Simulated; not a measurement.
# Hf4N: a trial structure relaxed, part 3 of 3

The task: take a trial cell of Hf4N to zero force and stress.

DFT PBE, scalar-relativistic, plane waves, PAW. The steps go on from the part before.

**4. Full relaxation**

The end of the coarse run is made exact in the group found at a tolerance of 0.06 Å and reduced to its primitive cell.

Contents of input.yaml:

```yaml
crystal:
  lattice:
    - [5.0977928723, 0.0, 0.0]
    - [0.0, 5.0977928723, 0.0]
    - [0.0, 0.0, 5.0977928723]
  atoms:
    - { symbol: Hf, position: [0.5, 0.5, 0.5] }
    - { symbol: Hf, position: [0.0, 0.5, 0.5] }
    - { symbol: Hf, position: [0.5, 0.0, 0.5] }
    - { symbol: Hf, position: [0.5, 0.5, 0.0] }
    - { symbol: "N", position: [0.0, 0.0, 0.0] }
basis:
  ecutwfc: 420
kpoints:
  mp_grid: { grid: [8, 8, 8] }
hamiltonian:
  xc: pbe
scf:
  occupations: { method: gaussian, width: 0.1 }
output:
  forces: true
  stress: true
  eigenvalues: true
  write_density: true
  write_potential: true
  elf: true
  volumetric_format: npy
relax:
  adjacent_minimum: "off"
  f_tol: 0.01
  max_steps: 80
  cell: { stress_tol: 0.05 }
```

On the command line:

```console
dft run input.yaml --threads 1 --pin off --max-ram 2560MiB --backend cpu --events-out ev --progress --plain --runs-dir out
```

The log of the run, cut to the lines that bear on the results:

```text
Warning: RAYON_NUM_THREADS=1 ignored (pool sized by the plan → 1); use --threads N
[...]
Pseudopotentials: kind: paw
Pseudopotential: Hf, paw, valence charge 26, recommended cutoff 420 eV (normal), Hf.paw
Pseudopotential: N, paw, valence charge 5, recommended cutoff 420 eV (normal), N.paw
Functional definition: PBE
[...]
Crystal: 5 atoms, lattice volume = 132.479 Å³
[...]
    - [5.617295671129437e-35, 8.024708101613482e-36, 5.094857982281437]
  atoms:
    - { symbol: Hf, position: [0.49999999999999994, 0.49999999999999994, 0.49999999999999994] }
    - { symbol: Hf, position: [9.592497423722292e-38, 0.49999999999999994, 0.49999999999999994] }
    - { symbol: Hf, position: [0.49999999999999994, 6.149036810078333e-38, 0.49999999999999994] }
    - { symbol: Hf, position: [0.49999999999999994, 0.49999999999999994, -5.16519092046568e-38] }
    - { symbol: N, position: [1.7192706920979018e-36, -6.763940491086167e-37, 9.5924974237222e-38] }
```

Wall time 46 s (1 thread of Intel Xeon Platinum 8488C (Sapphire Rapids), shared host); peak memory 0.58 GiB.

Step by step:

```csv
step,E - E(step 1) (eV/cell),largest force component (eV/Å),pressure (GPa),volume (Å³)
1,0.0000,0.0000,-0.07,132.48
2,-0.0002,0.0000,0.04,132.25
3,0.0000,0.0000,0.04,132.25
```

Step 1 is the start. Step 3 repeats the geometry before it on a plane-wave basis chosen anew for that cell, so its energy need not be comparable with the rows above.

|  | before | after | change |
| --- | --- | --- | --- |
| a (Å) | 5.098 | 5.095 | -0.1 % |
| b (Å) | 5.098 | 5.095 | -0.1 % |
| c (Å) | 5.098 | 5.095 | -0.1 % |
| volume (Å³/atom) | 26.50 | 26.45 | -0.2 % |
| shortest distance (Å) | 2.549 | 2.547 | -0.1 % |
| space group (0.01 Å) | Pm-3m | Pm-3m | same |

The run keeps the 48 symmetry operations of the start, so it could not have lowered the symmetry.

Density in a lattice plane of the grid's cell (edges 5.09 and 5.09 Å, at 0.000 of the third edge), which holds Hf and N.

Ten even steps from ' ' (0.04 e/Å³) to '@' (35.56 e/Å³):
```
                                                
                                                
                                                
                                                
                                                
                                                
                                                
                    ..::--::..                  
                  ..--**##**--..                
                  ..==%%@@%%==..                
                  ..--**##**--..                
                    ..::--::..                  
                                                
                                                
                                                
                                                
                                                
                                                
                                                
                                                
```
Columns run along the first of these edges and rows up along the second, over one cell in 24 and 20 even steps from the bottom left corner. Atoms in the plane (fractional): Hf at (0.50, 0.50), N at (0.00, 0.00).

ELF in the same plane.

Ten even steps from '0' (0.06) to '9' (0.85):
```
469986311111111111368996
999974211111111111247999
998753111111111111135789
766431111000000011113466
333211100000000000111233
111111000011211000011111
111110000256765200001111
111110002689998620001111
111100014899999841000111
111100015899999851000111
111100014899999841000111
111110002689998620001111
111110000256765200001111
111111000011211000011111
333211100000000000111233
766431111000000011113466
998753111111111111135789
999974211111111111247999
469986311111111111368996
038996321111111112369983
```
Columns run along the first of these edges and rows up along the second, over one cell in 24 and 20 even steps from the bottom left corner. Atoms in the plane (fractional): Hf at (0.50, 0.50), N at (0.00, 0.00).

Both are smooth fields of the valence electrons: close to the nuclei they are not physical.

The highest ELF values outside the cores: 0.84 in the shell around N, 0.6 Å from N; 0.54 between the atoms, 1.8 Å from Hf.

**5. Changing settings: mp_grid.grid [12, 12, 12], dispersion d3bj**

Contents of input.yaml:

```yaml
crystal:
  lattice:
    - [5.0948579823, 0.0, 0.0]
    - [0.0, 5.0948579823, 0.0]
    - [0.0, 0.0, 5.0948579823]
  atoms:
    - { symbol: Hf, position: [0.5, 0.5, 0.5] }
    - { symbol: Hf, position: [0.0, 0.5, 0.5] }
    - { symbol: Hf, position: [0.5, 0.0, 0.5] }
    - { symbol: Hf, position: [0.5, 0.5, 0.0] }
    - { symbol: "N", position: [0.0, 0.0, 0.0] }
basis:
  ecutwfc: 420
kpoints:
  mp_grid: { grid: [12, 12, 12] }
hamiltonian:
  xc: pbe
  dispersion: d3bj
scf:
  occupations: { method: gaussian, width: 0.1 }
output:
  forces: true
  eigenvalues: true
  stress: true
```

On the command line:

```console
dft run input.yaml --threads 1 --pin off --max-ram 2560MiB --backend cpu --events-out ev --progress --plain --runs-dir out
```

The log of the run, cut to the lines that bear on the results:

```text
Warning: RAYON_NUM_THREADS=1 ignored (pool sized by the plan → 1); use --threads N
[...]
Pseudopotentials: kind: paw
Pseudopotential: Hf, paw, valence charge 26, recommended cutoff 420 eV (normal), Hf.paw
Pseudopotential: N, paw, valence charge 5, recommended cutoff 420 eV (normal), N.paw
Functional definition: PBE
[...]
Crystal: 5 atoms, lattice volume = 132.250 Å³
[...]
  atom   2  Hf     0.00000000     0.00000000     0.00000000
  atom   3  Hf    -0.00000000    -0.00000000     0.00000000
  atom   4  Hf     0.00000000     0.00000000     0.00000000
  atom   5  N     -0.00000000     0.00000000     0.00000000
[...]
--- Stress (GPa, compression-positive) ---
       -1.845988       0.000000       0.000000
        0.000000      -1.845988      -0.000000
       -0.000000      -0.000000      -1.845988
  P = ⅓ Tr σ = -1.8460 GPa (-18.460 kbar)
--- Band table (eV; the first three rows and the last of 84) ---
[...]
```

It took 29 s on 1 thread of Intel Xeon Platinum 8488C (Sapphire Rapids), shared host; peak memory 0.77 GiB.

```
    run     ending                                     energy change  pressure (GPa)  gap (eV)  force (eV/Å)  cycles  time
 step 4  converged                                                 0             0.0      0.00          0.00       -  46 s
variant  converged  -294.8 meV/atom (offset of the dispersion model)            -1.8      0.00          0.00       8  29 s
```

Changing the k-point mesh and dispersion term moves the energy by -294.8 meV/atom, and the pressure goes from 0.0 to -1.8 GPa.

**6. Results**

The summary covers parts 1 to 3. Changes of volume or cell count from the first structure of part 1.

| quantity | value |
| --- | --- |
| symmetry at the end (tolerance 0.05 Å) | space group Pm-3m (No. 221) |
| conventional cell | a = 5.095 Å, b = 5.095 Å, c = 5.095 Å, α = 90.00°, β = 90.00°, γ = 90.00° |
| volume | 26.45 Å³/atom |
| energy over the elements (uncorrected; H, N, O, F and Cl as molecules) | +2.33 eV/atom |
| gap on the mesh | none (metal) |

**Reading.** The space group Pm-3m (No. 221) is kept, and the volume per atom grows by 59.5 % from the first guess. With a positive formation energy it can't be a ground state. No finished test with a distortion of lower symmetry is shown, so the end may be a saddle point. Spin-orbit coupling is left out for Hf. The final runs have no spin polarisation, so no magnetic state was tried and one may lie lower.
